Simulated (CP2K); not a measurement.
# PM6 run of CH2I2 (diiodomethane)

What is the vertical singlet–triplet gap of CH2I2 (diiodomethane) at PM6? 

The results are computed with CP2K 2026.2.

5 further runs of the same task are left out: 3 that didn't finish, 2 set aside as unsound or not needed.

## Step 1: The structure to begin with

CH2I2: 5 atoms, total charge 0, spin state singlet. As SMILES, `ICI`. Geometry: relaxed at PBE0-D4/def2-TZVP.

Bond lengths: I1–C2 2.122 Å, C2–I3 2.122 Å, C2–H4 1.084 Å, C2–H5 1.084 Å. Angles: I1–C2–I3 115.2°, I1–C2–H4 107.5°, I1–C2–H5 107.5°, I3–C2–H4 107.5°, I3–C2–H5 107.5°, H4–C2–H5 111.7°.

## Step 2: The energy at PM6

Contents of molecule.xyz:

```xyz
5

I     -0.649400    -0.998600     1.624400
C     -0.133200     0.090700    -0.122200
I      1.923900     0.045000    -0.642100
H     -0.403500     1.126400     0.047700
H     -0.688000    -0.337100    -0.949100
```

Contents of mol.inp:

```
&GLOBAL
    PROJECT mol
    RUN_TYPE ENERGY
    PRINT_LEVEL MEDIUM
&END GLOBAL

&FORCE_EVAL
    METHOD QS
    &DFT
        CHARGE 0
        MULTIPLICITY 1
        &QS
            METHOD PM6
            EPS_DEFAULT 1.0E-10
            &SE
                &COULOMB
                    CUTOFF [angstrom] 50
                    RC_RANGE [angstrom] 0
                &END COULOMB
                &EXCHANGE
                    CUTOFF [angstrom] 50
                    RC_RANGE [angstrom] 0
                &END EXCHANGE
            &END SE
        &END QS
        &POISSON
            PERIODIC NONE
            POISSON_SOLVER ANALYTIC
        &END POISSON
        &SCF
            SCF_GUESS ATOMIC
            EPS_SCF 1.0E-06
            MAX_SCF 50
            &OT ON
                MINIMIZER CG
                PRECONDITIONER FULL_ALL
            &END OT
            &OUTER_SCF
                EPS_SCF 1.0E-06
                MAX_SCF 8
            &END OUTER_SCF
        &END SCF
        &PRINT
            &MOMENTS
                PERIODIC F
                REFERENCE COM
                MAX_MOMENT 1
            &END MOMENTS
            &MO_CUBES
                NLUMO 3
                NHOMO -1
                WRITE_CUBE F
            &END MO_CUBES
            &HIRSHFELD OFF
            &END HIRSHFELD
        &END PRINT
    &END DFT
    ! structure
    &SUBSYS
        ! box in angstrom
        &CELL
            ABC [angstrom] 14.6 14.1 14.6
            PERIODIC NONE
        &END CELL
        &TOPOLOGY
            COORD_FILE_NAME molecule.xyz
            COORD_FILE_FORMAT XYZ
            &CENTER_COORDINATES
            &END CENTER_COORDINATES
        &END TOPOLOGY
    &END SUBSYS
&END FORCE_EVAL
```

Command:

```
OMP_NUM_THREADS=1 cp2k.psmp mol.inp > mol.out
```

The log of the run:

```text
CP2K| version string:                                       CP2K version 2026.2
 CP2K| Input file name                                                   mol.inp

 GLOBAL| Basis set file name                                           BASIS_SET
 GLOBAL| Potential file name                                           POTENTIAL
 GLOBAL| Coordinate file name                                       molecule.xyz
 GLOBAL| Method name                                                        CP2K
 GLOBAL| Project name                                                        mol
 GLOBAL| Run type                                                         ENERGY
 GLOBAL| FFT library                                                       FFTW3
 GLOBAL| Diagonalization library                                       ScaLAPACK
 GLOBAL| Global print level                                               MEDIUM
 GLOBAL| Total number of message passing processes                             1
 GLOBAL| Number of threads for this process                                    1
 GLOBAL| CPU model name                                                  UNKNOWN

 CELL| Volume [angstrom^3]:                                          3005.556000
 CELL| Vector a [angstrom]:      14.600     0.000     0.000   |a| =    14.600000
 CELL| Vector b [angstrom]:       0.000    14.100     0.000   |b| =    14.100000
 CELL| Vector c [angstrom]:       0.000     0.000    14.600   |c| =    14.600000
 CELL| Angle (b,c), alpha [degree]:                                    90.000000
 CELL| Angle (a,c), beta  [degree]:                                    90.000000
 CELL| Angle (a,b), gamma [degree]:                                    90.000000
 CELL| Numerically orthorhombic:                                             YES
 CELL| Periodicity                                                          NONE

 GENERATE|  Preliminary Number of Bonds generated:                             0
 GENERATE|  Achieved consistency in connectivity generation.

                                   2008 - 2015

 SEMIEMPIRICAL|                             Coulomb Integral cutoff/taper values
 SEMIEMPIRICAL| Cutoff [a.u.]                                             94.486
 SEMIEMPIRICAL| Taper  [a.u.]                                             94.486
 SEMIEMPIRICAL| Range  [a.u.]                                              0.000

 SEMIEMPIRICAL|                            Exchange Integral cutoff/taper values
 SEMIEMPIRICAL| Cutoff [a.u.]                                             94.486
 SEMIEMPIRICAL| Taper  [a.u.]                                             94.486
 SEMIEMPIRICAL| Range  [a.u.]                                              0.000

 ATOMIC KIND INFORMATION

  1. Atomic kind: I                                     Number of atoms:       2

     Orbital Basis Set                                             Iodine_STO-6G

       Number of orbital shell sets:                                           3
       Number of orbital shells:                                               3
       Number of primitive Cartesian functions:                               18
       Number of Cartesian basis functions:                                   10
       Number of spherical basis functions:                                    9
       Norm type:                                                              2

     AE Potential information for                                         Iodine
       Gaussian exponent of the core charge distribution:               1.130646
       Electronic configuration (s p d ...):                       2   5   0   0

  2. Atomic kind: C                                     Number of atoms:       1

     Orbital Basis Set                                             Carbon_STO-6G

       Number of orbital shell sets:                                           2
       Number of orbital shells:                                               2
       Number of primitive Cartesian functions:                               12
       Number of Cartesian basis functions:                                    4
       Number of spherical basis functions:                                    4
       Norm type:                                                              2

     AE Potential information for                                         Carbon
       Gaussian exponent of the core charge distribution:               3.373250
       Electronic configuration (s p d ...):                       2   2   0   0

  3. Atomic kind: H                                     Number of atoms:       2

     Orbital Basis Set                                           Hydrogen_STO-6G

       Number of orbital shell sets:                                           1
       Number of orbital shells:                                               1
       Number of primitive Cartesian functions:                                6
       Number of Cartesian basis functions:                                    1
       Number of spherical basis functions:                                    1
       Norm type:                                                              2

     AE Potential information for                                       Hydrogen
       Gaussian exponent of the core charge distribution:              12.500000
       Electronic configuration (s p d ...):                       1   0   0   0

 MOLECULE KIND INFORMATION

 All atoms are their own molecule, skipping detailed information

 TOTAL NUMBERS AND MAXIMUM NUMBERS

  Total number of            - Atomic kinds:                                   3
                             - Atoms:                                          5
                             - Shell sets:                                    10
                             - Shells:                                        10
                             - Primitive Cartesian functions:                 60
                             - Cartesian basis functions:                     26
                             - Spherical basis functions:                     24

  Maximum angular momentum of the orbital basis functions:                     2

 MODULE QUICKSTEP: ATOMIC COORDINATES IN ANGSTROM

   Atom Kind Element         X             Y             Z       Z(eff)     Mass
      1    1 I    53      6.032650      5.987500      8.586750   7.0000 126.9045
      2    2 C     6      6.548850      7.076800      6.840150   4.0000  12.0107
      3    1 I    53      8.605950      7.031100      6.320250   7.0000 126.9045
      4    3 H     1      6.278550      8.112500      7.010050   1.0000   1.0079
      5    3 H     1      5.994050      6.649000      6.013250   1.0000   1.0079

 SCF PARAMETERS         Density guess:                                    ATOMIC
                        --------------------------------------------------------
                        max_scf:                                              50
                        max_scf_history:                                       0
                        max_diis:                                              4
                        --------------------------------------------------------
                        eps_scf:                                        1.00E-06
                        eps_scf_history:                                0.00E+00
                        eps_diis:                                       0.00E+00
                        eps_eigval:                                     1.00E-05
                        --------------------------------------------------------
                        level_shift [a.u.]:                             0.000000
                        --------------------------------------------------------
                        Outer loop SCF in use
                        No variables optimised in outer loop
                        eps_scf                                         1.00E-06
                        max_scf                                                8
                        No outer loop optimization
                        step_size                                       5.00E-01

 PW_GRID| Information for grid number                                          1
 PW_GRID| Cutoff [a.u.]                                                      1.0
 PW_GRID| spherical cutoff:                                                   NO
 PW_GRID|   Bounds   1             -7       7                Points:          15
 PW_GRID|   Bounds   2             -6       5                Points:          12
 PW_GRID|   Bounds   3             -7       7                Points:          15
 PW_GRID| Volume element (a.u.^3)   7.512         Volume (a.u.^3)     20282.4975
 PW_GRID| Grid span                                                    FULLSPACE

 POISSON| Solver                                                        ANALYTIC
 POISSON| Periodicity                                                       NONE

 Extrapolation method: initial_guess

 Number of electrons:                                                         20
 Number of occupied orbitals:                                                 10
 Number of molecular orbitals:                                                10

 Number of orbital functions:                                                 24
 Number of independent orbital functions:                                     24

 SCF WAVEFUNCTION OPTIMIZATION

  ----------------------------------- OT ---------------------------------------
  Minimizer      : CG                  : conjugate gradient
  Preconditioner : FULL_ALL            : diagonalization, state selective
  Precond_solver : DEFAULT
  Line search    : 2PNT                : 2 energies, one gradient
  stepsize       :    0.15000000                  energy_gap     :    0.08000000
  eps_taylor     :   0.10000E-15                  max_taylor     :             4
  ----------------------------------- OT ---------------------------------------

  Step     Update method      Time    Convergence         Total energy    Change
  ------------------------------------------------------------------------------
     1 OT CG       0.15E+00    0.0     0.31647960       -21.4839920119 -2.15E+01
     - OT LS       0.11E+00    0.0                      -22.6327078030
     2 OT CG       0.11E+00    0.0     0.15150558       -22.8034611896 -1.32E+00
     - OT LS       0.26E+00    0.0                      -23.2679421024
     3 OT CG       0.26E+00    0.0     0.24090983       -22.8456975694 -4.22E-02
     - OT LS       0.12E+00    0.0                      -22.4517297808
     4 OT CG       0.12E+00    0.0     0.14512685       -23.4804300730 -6.35E-01
     - OT LS       0.45E-01    0.0                      -23.3910547620
     5 OT CG       0.45E-01    0.0     0.12327711       -23.5426821837 -6.23E-02
     - OT LS       0.85E-01    0.0                      -23.6640758022
     6 OT CG       0.85E-01    0.0     0.05208674       -23.6872990276 -1.45E-01
     - OT LS       0.12E+00    0.0                      -23.7148652144
     7 OT CG       0.12E+00    0.0     0.04870353       -23.7171715690 -2.99E-02
     - OT LS       0.84E-01    0.0                      -23.7358325536
     8 OT CG       0.84E-01    0.0     0.02348471       -23.7408829803 -2.37E-02
     - OT LS       0.11E+00    0.0                      -23.7477664791
[... 75 lines of this table left out ...]
     - OT LS       0.12E+00    0.0                      -23.7694642524
    47 OT CG       0.12E+00    0.0     0.00001228       -23.7694642524 -3.74E-09
     - OT LS       0.11E+00    0.0                      -23.7694642543
    48 OT CG       0.11E+00    0.0     0.00000941       -23.7694642544 -1.97E-09
     - OT LS       0.11E+00    0.0                      -23.7694642555
    49 OT CG       0.11E+00    0.0     0.00000703       -23.7694642555 -1.15E-09
     - OT LS       0.10E+00    0.0                      -23.7694642561
    50 OT CG       0.10E+00    0.0     0.00000464       -23.7694642561 -6.10E-10

  Leaving inner SCF loop after reaching    50 steps.

  Core-core repulsion energy [eV]:                            713.31768754418135
  Core Hamiltonian energy [eV]:                             -1051.44172126491799
  Two-electron integral energy [eV]:                         -617.35196443481198
  Electronic energy [eV]:                                   -1360.11770348232403

  Total energy [eV]:                                         -646.80001593814256

  Atomic reference energy [eV]:                               648.09521346689735
  Heat of formation [kcal/mol]:                                29.86796693004043

  outer SCF iter =    1 RMS gradient =   0.46E-05 energy =        -23.7694642561

  ----------------------------------- OT ---------------------------------------
  Minimizer      : CG                  : conjugate gradient
  Preconditioner : FULL_ALL            : diagonalization, state selective
  Precond_solver : DEFAULT
  Line search    : 2PNT                : 2 energies, one gradient
  stepsize       :    0.15000000                  energy_gap     :    0.08000000
  eps_taylor     :   0.10000E-15                  max_taylor     :             4
  ----------------------------------- OT ---------------------------------------

  Step     Update method      Time    Convergence         Total energy    Change
  ------------------------------------------------------------------------------
     1 OT CG       0.15E+00    0.0     0.00000280       -23.7694642564 -2.79E-10
     - OT LS       0.40E+00    0.0                      -23.7694642566
     2 OT CG       0.40E+00    0.0     0.00000103       -23.7694642568 -3.72E-10
     - OT LS       0.38E+00    0.0                      -23.7694642568
     3 OT CG       0.38E+00    0.0     0.00000039       -23.7694642568 -4.83E-11

  *** SCF run converged in     3 steps ***

  Core-core repulsion energy [eV]:                            713.31768754418135
  Core Hamiltonian energy [eV]:                             -1051.44126889945392
  Two-electron integral energy [eV]:                         -617.35286920381134
  Electronic energy [eV]:                                   -1360.11770350135953

  Total energy [eV]:                                         -646.80001595717829

  Atomic reference energy [eV]:                               648.09521346689735
  Heat of formation [kcal/mol]:                                29.86796649106578

  outer SCF iter =    2 RMS gradient =   0.39E-06 energy =        -23.7694642568
  outer SCF loop converged in   2 iterations or  104 steps

 POPULATION ANALYSIS

  # Atom   Element   Kind        Atomic population                    Net charge
       1      I         1                 7.016980                     -0.016980
       3      I         1                 7.017019                     -0.017019
       2      C         2                 4.395937                     -0.395937
       4      H         3                 0.785031                      0.214969
       5      H         3                 0.785034                      0.214966
 # Total charge                          20.000000                      0.000000

 SE_DIPOLE| Dipole type                                             non-periodic
 SE_DIPOLE| Moment [a.u.]           0.23874841      -0.17581482       0.18996915
 SE_DIPOLE| Moment [Debye]          0.60683788      -0.44687667       0.48285338
 SE_DIPOLE| Derivative [a.u.]       0.00000000       0.00000000       0.00000000

 *** WARNING in qs_scf_post_se.F:140 :: Printing of MO cube files not ***
 *** implemented for Semi-Empirical method.                           ***

 ENERGY| Total FORCE_EVAL ( QS ) energy [hartree]            -23.769464256825685

 MEMORY| Estimated peak process memory [MiB]                                 140

 -------------------------------------------------------------------------------
 ----                             MULTIGRID INFO                            ----
 -------------------------------------------------------------------------------
 total grid count     :          1332              cutoff [a.u.]            1.00

 -------------------------------------------------------------------------------
 -                                                                             -
 -                                T I M I N G                                  -
 -                                                                             -
 -------------------------------------------------------------------------------
 SUBROUTINE                       CALLS  ASD         SELF TIME        TOTAL TIME
                                MAXIMUM       AVERAGE  MAXIMUM  AVERAGE  MAXIMUM
 CP2K                                 1  1.0    0.003    0.003    0.528    0.528
 qs_energies                          1  2.0    0.000    0.000    0.520    0.520
 scf_env_do_scf                       1  3.0    0.000    0.000    0.517    0.517
 scf_env_do_scf_inner_loop          104  4.0    0.006    0.006    0.507    0.507
 qs_scf_new_mos                     104  5.0    0.001    0.001    0.448    0.448
 qs_scf_loop_do_ot                  104  6.0    0.000    0.000    0.447    0.447
 ot_scf_mini                        104  7.0    0.001    0.001    0.417    0.417
 dbcsr_multiply_generic            1462 10.0    0.024    0.024    0.391    0.391
 ot_mini                            104  8.0    0.000    0.000    0.219    0.219
 qs_ot_get_derivative                53  9.0    0.000    0.000    0.181    0.181
 make_m2s                          2924 11.0    0.011    0.011    0.161    0.161
 qs_ot_get_p                        106  8.0    0.000    0.000    0.141    0.141
 qs_ot_get_derivative_diag           49 10.0    0.001    0.001    0.134    0.134
 multiply_cannon                   1462 11.0    0.068    0.068    0.110    0.110
 make_images                       2924 12.0    0.031    0.031    0.085    0.085
 -------------------------------------------------------------------------------

 -------------------------------------------------------------------------------
```

Run time: 0.77 s. Hardware: 1 thread of Arm Neoverse V1, shared host.

(Part 1 of 2 ends here.)
